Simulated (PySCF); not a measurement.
**From one method to the next for PbN⁻**

Starting from one script, swap the method and compare what comes out for PbN⁻.

Method: each script names its method and basis; program: PySCF 2.14.0.

5 further runs of the same task are left out: 2 for a known fault of the program, 3 that didn't finish.

## (1) The system as given

PbN⁻: 2 atoms, charge -1, spin multiplicity 1.

Bond lengths: Pb1–N2 2.150 Å.

## (2) Base script

Contents of input.py:

```python
from pyscf import gto, scf, mp

mol = gto.M(
    atom='Pb 0 0 0; N 0 0 2.15',
    basis='x2c-svpall',
    charge=-1,
    spin=0,
    verbose=4,
)
mf = scf.RHF(mol)
mf = mf.sfx2c1e()
mf.kernel()
mp.MP2(mf, frozen=35).kernel()
mf.dip_moment()
print('orbital energies (hartree):', mf.mo_energy[..., max(0, mol.nelec[1]-3):mol.nelec[0]+3].round(4))
```

On the command line:

```
OMP_NUM_THREADS=1 python input.py
```

The program printed:

```text
PySCF version 2.14.0

[INPUT] verbose = 4
[INPUT] num. atoms = 2
[INPUT] num. electrons = 90
[INPUT] charge = -1
[INPUT] spin (= nelec alpha-beta = 2S) = 0
[INPUT] symmetry False subgroup None
[INPUT] Mole.unit = angstrom
[INPUT] Symbol           X                Y                Z      unit          X                Y                Z       unit  Magmom
[INPUT]  1 Pb     0.000000000000   0.000000000000   0.000000000000 AA    0.000000000000   0.000000000000   0.000000000000 Bohr   0.0
[INPUT]  2 N      0.000000000000   0.000000000000   2.150000000000 AA    0.000000000000   0.000000000000   4.062911167815 Bohr   0.0

nuclear repulsion = 141.278008868874
number of shells = 7
number of NR pGTOs = 206
number of NR cGTOs = 76
basis = x2c-svpall
ecp = {}

******** <class 'pyscf.x2c.sfx2c1e.sfX2C1eRHF'> ********
method = sfX2C1eRHF
initial guess = minao
damping factor = 0
level_shift factor = 0
DIIS = <class 'pyscf.scf.diis.CDIIS'>
diis_start_cycle = 1
diis_space = 8
diis_damp = 0
SCF conv_tol = 1e-09
SCF conv_tol_grad = None
SCF max_cycles = 50
direct_scf = True
direct_scf_tol = 1e-13

******** <class 'pyscf.x2c.sfx2c1e.SpinFreeX2CHelper'> ********
approx = 1e
xuncontract = 1
Set gradient conv threshold to 3.16228e-05
Initial guess from minao.
init E= -20936.4838863692
  HOMO = -0.223017029347506  LUMO = -0.0344271290970125  gap/eV = 5.13179
cycle= 1 E= -20936.9203078747  delta_E= -0.436  |g|= 0.921  |ddm|=  1.7
  HOMO = 0.12959011379172  LUMO = 0.374044923569075  gap/eV = 6.65195
cycle= 2 E= -20935.5122453297  delta_E= 1.41  |g|= 2.13  |ddm|= 3.08
  HOMO = -0.0279383166250536  LUMO = 0.225184946385318  gap/eV = 6.88783
cycle= 3 E= -20937.2063130509  delta_E= -1.69  |g|= 0.108  |ddm|= 2.52
  HOMO = -0.0563335619573973  LUMO = 0.239772187814897  gap/eV = 8.05745
cycle= 4 E= -20937.2110683331  delta_E= -0.00476  |g|= 0.0412  |ddm|= 0.205
  HOMO = -0.0555035301754269  LUMO = 0.245787491195297  gap/eV = 8.19855
cycle= 5 E= -20937.2116575189  delta_E= -0.000589  |g|= 0.0448  |ddm|= 0.0899
  HOMO = -0.0547359826583867  LUMO = 0.245633933355722  gap/eV = 8.17348
cycle= 6 E= -20937.2123485037  delta_E= -0.000691  |g|= 0.031  |ddm|= 0.0676
  HOMO = -0.055548214371008  LUMO = 0.244907532867517  gap/eV = 8.17582
cycle= 7 E= -20937.2128505002  delta_E= -0.000502  |g|= 0.0153  |ddm|= 0.0693
  HOMO = -0.0561276722623711  LUMO = 0.244925827440511  gap/eV = 8.19208
cycle= 8 E= -20937.2130559259  delta_E= -0.000205  |g|= 0.00242  |ddm|= 0.0639
  HOMO = -0.0561253770293156  LUMO = 0.245118700936301  gap/eV = 8.19727
cycle= 9 E= -20937.2130738462  delta_E= -1.79e-05  |g|= 0.000443  |ddm|= 0.0226
  HOMO = -0.056034444396996  LUMO = 0.245085932816707  gap/eV = 8.19390
cycle= 10 E= -20937.2130744843  delta_E= -6.38e-07  |g|= 9.04e-05  |ddm|= 0.00497
  HOMO = -0.0560259475614433  LUMO = 0.245091590924753  gap/eV = 8.19383
cycle= 11 E= -20937.2130744896  delta_E= -5.33e-09  |g|= 7.87e-06  |ddm|= 0.000393
  HOMO = -0.0560268615339921  LUMO = 0.245091589929425  gap/eV = 8.19385
cycle= 12 E= -20937.2130744896  delta_E= -2.18e-11  |g|= 1.69e-06  |ddm|= 3.67e-05
  HOMO = -0.0560272579919267  LUMO = 0.245091460027323  gap/eV = 8.19386
Extra cycle  E= -20937.2130744896  delta_E= 7.28e-12  |g|= 2.99e-06  |ddm|= 4.47e-06
converged SCF energy = -20937.2130744896

******** <class 'pyscf.mp.mp2.RMP2'> ********
nocc = 10, nmo = 41
frozen orbitals 35
E(RMP2) = -20937.8291568053  E_corr = -0.616082315670613
E(SCS-RMP2) = -20937.7767311069  E_corr = -0.563656617240515
E_corr(same-spin) = -0.202664032574101
E_corr(oppo-spin) = -0.413418283096512
Dipole moment(X, Y, Z, Debye): -0.00000, -0.00000, -6.66466
orbital energies (hartree): [-0.1118 -0.056  -0.056   0.2451  0.2451  0.3295]
```

Wall time 4.8 s (1 thread of Arm Neoverse V1, shared host); peak memory 0.17 GiB.

In short: E(SCF) = -20937.213074 Eh, 12 cycles, E(MP2) − E(SCF) = -0.61608 Eh.

The bond length is a typed value, not an optimised one. The dipole of an ion depends on the origin.

## (3) Population analysis

Edit 1 changes step after the SCF: mp2 → analyze.

Contents of input.py:

```python
from pyscf import gto, scf

mol = gto.M(
    atom='Pb 0 0 0; N 0 0 2.15',
    basis='x2c-svpall',
    charge=-1,
    spin=0,
    verbose=4,
)
mf = scf.RHF(mol)
mf = mf.sfx2c1e()
mf.kernel()
mf.analyze()
print('orbital energies (hartree):', mf.mo_energy[..., max(0, mol.nelec[1]-3):mol.nelec[0]+3].round(4))
```

On the command line:

```
OMP_NUM_THREADS=1 python input.py
```

The program printed:

```text
[... 40 set-up lines left out, the same as in an earlier log ...]
init E= -20936.4838863692
  HOMO = -0.223017029347506  LUMO = -0.0344271290970125  gap/eV = 5.13179
cycle= 1 E= -20936.9203078747  delta_E= -0.436  |g|= 0.921  |ddm|=  1.7
  HOMO = 0.12959011379172  LUMO = 0.374044923569075  gap/eV = 6.65195
cycle= 2 E= -20935.5122453297  delta_E= 1.41  |g|= 2.13  |ddm|= 3.08
  HOMO = -0.0279383166250536  LUMO = 0.225184946385318  gap/eV = 6.88783
cycle= 3 E= -20937.2063130509  delta_E= -1.69  |g|= 0.108  |ddm|= 2.52
  HOMO = -0.0563335619573973  LUMO = 0.239772187814897  gap/eV = 8.05745
cycle= 4 E= -20937.2110683331  delta_E= -0.00476  |g|= 0.0412  |ddm|= 0.205
  HOMO = -0.0555035301754269  LUMO = 0.245787491195297  gap/eV = 8.19855
cycle= 5 E= -20937.2116575189  delta_E= -0.000589  |g|= 0.0448  |ddm|= 0.0899
  HOMO = -0.0547359826583867  LUMO = 0.245633933355722  gap/eV = 8.17348
cycle= 6 E= -20937.2123485037  delta_E= -0.000691  |g|= 0.031  |ddm|= 0.0676
  HOMO = -0.055548214371008  LUMO = 0.244907532867517  gap/eV = 8.17582
cycle= 7 E= -20937.2128505002  delta_E= -0.000502  |g|= 0.0153  |ddm|= 0.0693
  HOMO = -0.0561276722623711  LUMO = 0.244925827440511  gap/eV = 8.19208
cycle= 8 E= -20937.2130559259  delta_E= -0.000205  |g|= 0.00242  |ddm|= 0.0639
  HOMO = -0.0561253770293156  LUMO = 0.245118700936301  gap/eV = 8.19727
cycle= 9 E= -20937.2130738462  delta_E= -1.79e-05  |g|= 0.000443  |ddm|= 0.0226
  HOMO = -0.056034444396996  LUMO = 0.245085932816707  gap/eV = 8.19390
cycle= 10 E= -20937.2130744843  delta_E= -6.38e-07  |g|= 9.04e-05  |ddm|= 0.00497
  HOMO = -0.0560259475614433  LUMO = 0.245091590924753  gap/eV = 8.19383
cycle= 11 E= -20937.2130744896  delta_E= -5.33e-09  |g|= 7.87e-06  |ddm|= 0.000393
  HOMO = -0.0560268615339921  LUMO = 0.245091589929425  gap/eV = 8.19385
cycle= 12 E= -20937.2130744896  delta_E= -2.18e-11  |g|= 1.69e-06  |ddm|= 3.67e-05
  HOMO = -0.0560272579919267  LUMO = 0.245091460027323  gap/eV = 8.19386
Extra cycle  E= -20937.2130744896  delta_E= 7.28e-12  |g|= 2.99e-06  |ddm|= 4.47e-06
converged SCF energy = -20937.2130744896
**** SCF Summaries ****
Total Energy =                      -20937.213074489620340
Nuclear Repulsion Energy =             141.278008868874451
One-electron Energy =               -28950.180028808968927
Two-electron Energy =                 7871.688945450473511
Two-electron Coulomb Energy =         8267.293001182204534
DFT Exchange-Correlation Energy =     -395.604055731731023
HOMO-LUMO gap [eV] =                     8.193857673869331
**** MO energy ****
MO #1   energy= -3253.50603855634  occ= 2
MO #2   energy= -587.516688740414  occ= 2
MO #3   energy= -506.225310927065  occ= 2
MO #4   energy= -506.225310927046  occ= 2
MO #5   energy= -506.224972071802  occ= 2
MO #6   energy= -143.555891076054  occ= 2
MO #7   energy= -119.797754554829  occ= 2
MO #8   energy= -119.797754554797  occ= 2
MO #9   energy= -119.796616562582  occ= 2
MO #10  energy= -94.3209447427681  occ= 2
MO #11  energy= -94.3209447427623  occ= 2
MO #12  energy= -94.3199261986953  occ= 2
MO #13  energy= -94.3199261986836  occ= 2
MO #14  energy= -94.3195781893884  occ= 2
MO #15  energy= -33.780035469483   occ= 2
MO #16  energy= -25.8304194922444  occ= 2
MO #17  energy= -25.8304194921789  occ= 2
MO #18  energy= -25.8277499861381  occ= 2
MO #19  energy= -16.1972072831676  occ= 2
MO #20  energy= -16.1972072831457  occ= 2
MO #21  energy= -16.1946800199964  occ= 2
MO #22  energy= -16.1946800198791  occ= 2
MO #23  energy= -16.1938087801968  occ= 2
MO #24  energy= -15.3657060810129  occ= 2
MO #25  energy= -5.91701206792065  occ= 2
MO #26  energy= -5.61663153581837  occ= 2
MO #27  energy= -5.61663153580242  occ= 2
MO #28  energy= -5.61444114731072  occ= 2
MO #29  energy= -5.61444114729161  occ= 2
MO #30  energy= -5.61314807623531  occ= 2
MO #31  energy= -5.61314807615978  occ= 2
MO #32  energy= -5.6127428607926   occ= 2
MO #33  energy= -3.61706797090451  occ= 2
MO #34  energy= -3.61706797074519  occ= 2
MO #35  energy= -3.61031742156031  occ= 2
MO #36  energy= -0.857873375976675 occ= 2
MO #37  energy= -0.850461930944326 occ= 2
MO #38  energy= -0.850461930905662 occ= 2
MO #39  energy= -0.843272407162223 occ= 2
MO #40  energy= -0.843272406756099 occ= 2
MO #41  energy= -0.668192004270114 occ= 2
MO #42  energy= -0.34140238106837  occ= 2
MO #43  energy= -0.111843253623339 occ= 2
MO #44  energy= -0.0560272599269439 occ= 2
MO #45  energy= -0.0560272579919267 occ= 2
MO #46  energy= 0.245091460027323  occ= 0
MO #47  energy= 0.245091461509255  occ= 0
MO #48  energy= 0.329480397425393  occ= 0
MO #49  energy= 0.484052885936616  occ= 0
MO #50  energy= 0.625221997928551  occ= 0
MO #51  energy= 0.625221997985257  occ= 0
MO #52  energy= 0.673985371887368  occ= 0
MO #53  energy= 0.681378710749316  occ= 0
MO #54  energy= 0.68137871113998   occ= 0
MO #55  energy= 0.746812266653111  occ= 0
MO #56  energy= 0.746812267613467  occ= 0
MO #57  energy= 0.876563168489009  occ= 0
MO #58  energy= 1.21262460943098   occ= 0
MO #59  energy= 1.33312490981046   occ= 0
MO #60  energy= 1.33312491035487   occ= 0
MO #61  energy= 1.50909734973587   occ= 0
MO #62  energy= 2.21186995200645   occ= 0
MO #63  energy= 2.21186995202661   occ= 0
MO #64  energy= 2.22063732827195   occ= 0
MO #65  energy= 2.22063732828859   occ= 0
MO #66  energy= 2.22875929650243   occ= 0
MO #67  energy= 2.22875929675697   occ= 0
MO #68  energy= 2.23648820268448   occ= 0
MO #69  energy= 2.77123437350651   occ= 0
MO #70  energy= 2.77123437350819   occ= 0
MO #71  energy= 2.81088155587717   occ= 0
MO #72  energy= 2.81088155614812   occ= 0
MO #73  energy= 3.00308243434691   occ= 0
MO #74  energy= 4.03964401479521   occ= 0
MO #75  energy= 4.03964401495932   occ= 0
MO #76  energy= 4.23537000488989   occ= 0
 ** Mulliken pop on meta-lowdin orthogonal AOs  **
 ** Mulliken pop  **
pop of  0 Pb 1s           2.00000
pop of  0 Pb 2s           2.00000
pop of  0 Pb 3s           2.00000
pop of  0 Pb 4s           2.00000
pop of  0 Pb 5s           2.00000
pop of  0 Pb 6s           1.85776
pop of  0 Pb 7s           0.01388
pop of  0 Pb 2px          2.00000
pop of  0 Pb 2py          2.00000
pop of  0 Pb 2pz          2.00000
pop of  0 Pb 3px          2.00000
pop of  0 Pb 3py          2.00000
pop of  0 Pb 3pz          2.00000
pop of  0 Pb 4px          2.00000
pop of  0 Pb 4py          2.00000
pop of  0 Pb 4pz          2.00000
pop of  0 Pb 5px          2.00000
pop of  0 Pb 5py          2.00000
pop of  0 Pb 5pz          1.99998
pop of  0 Pb 6px          0.85363
pop of  0 Pb 6py          0.85363
pop of  0 Pb 6pz          0.77057
pop of  0 Pb 7px          0.00367
pop of  0 Pb 7py          0.00367
pop of  0 Pb 7pz          0.00934
pop of  0 Pb 8px          0.00001
pop of  0 Pb 8py          0.00001
pop of  0 Pb 8pz          0.00016
pop of  0 Pb 3dxy         2.00000
pop of  0 Pb 3dyz         2.00000
pop of  0 Pb 3dz^2        2.00000
pop of  0 Pb 3dxz         2.00000
pop of  0 Pb 3dx2-y2      2.00000
pop of  0 Pb 4dxy         2.00000
pop of  0 Pb 4dyz         2.00000
pop of  0 Pb 4dz^2        2.00000
pop of  0 Pb 4dxz         2.00000
pop of  0 Pb 4dx2-y2      2.00000
pop of  0 Pb 5dxy         2.00000
pop of  0 Pb 5dyz         1.99891
pop of  0 Pb 5dz^2        1.99669
pop of  0 Pb 5dxz         1.99891
pop of  0 Pb 5dx2-y2      2.00000
pop of  0 Pb 6dxy         0.00000
pop of  0 Pb 6dyz         0.00936
pop of  0 Pb 6dz^2        0.00149
pop of  0 Pb 6dxz         0.00936
pop of  0 Pb 6dx2-y2      0.00000
pop of  0 Pb 4f-3         2.00000
pop of  0 Pb 4f-2         2.00000
pop of  0 Pb 4f-1         2.00000
pop of  0 Pb 4f+0         2.00000
pop of  0 Pb 4f+1         2.00000
pop of  0 Pb 4f+2         2.00000
pop of  0 Pb 4f+3         2.00000
pop of  0 Pb 5f-3         0.00000
pop of  0 Pb 5f-2         0.00000
pop of  0 Pb 5f-1         0.00019
pop of  0 Pb 5f+0         0.00057
pop of  0 Pb 5f+1         0.00019
pop of  0 Pb 5f+2         0.00000
pop of  0 Pb 5f+3         0.00000
pop of  1 N 1s            1.99998
pop of  1 N 2s            1.82746
pop of  1 N 3s            0.00706
pop of  1 N 2px           1.11733
pop of  1 N 2py           1.11733
pop of  1 N 2pz           1.50199
pop of  1 N 3px           0.01635
pop of  1 N 3py           0.01635
pop of  1 N 3pz           0.01204
pop of  1 N 3dxy          0.00000
pop of  1 N 3dyz          0.00056
pop of  1 N 3dz^2         0.00104
pop of  1 N 3dxz          0.00056
pop of  1 N 3dx2-y2       0.00000
 ** Mulliken atomic charges  **
charge of    0Pb =     -0.38194
charge of    1N =     -0.61806
Dipole moment(X, Y, Z, Debye): -0.00000, -0.00000, -6.66466
orbital energies (hartree): [-0.1118 -0.056  -0.056   0.2451  0.2451  0.3295]
```

Wall time 4.7 s (1 thread of Arm Neoverse V1, shared host); peak memory 0.17 GiB.

Result: E(SCF) = -20937.213074 Eh (no change), 12 cycles.

(Part 1 of 2 ends here.)
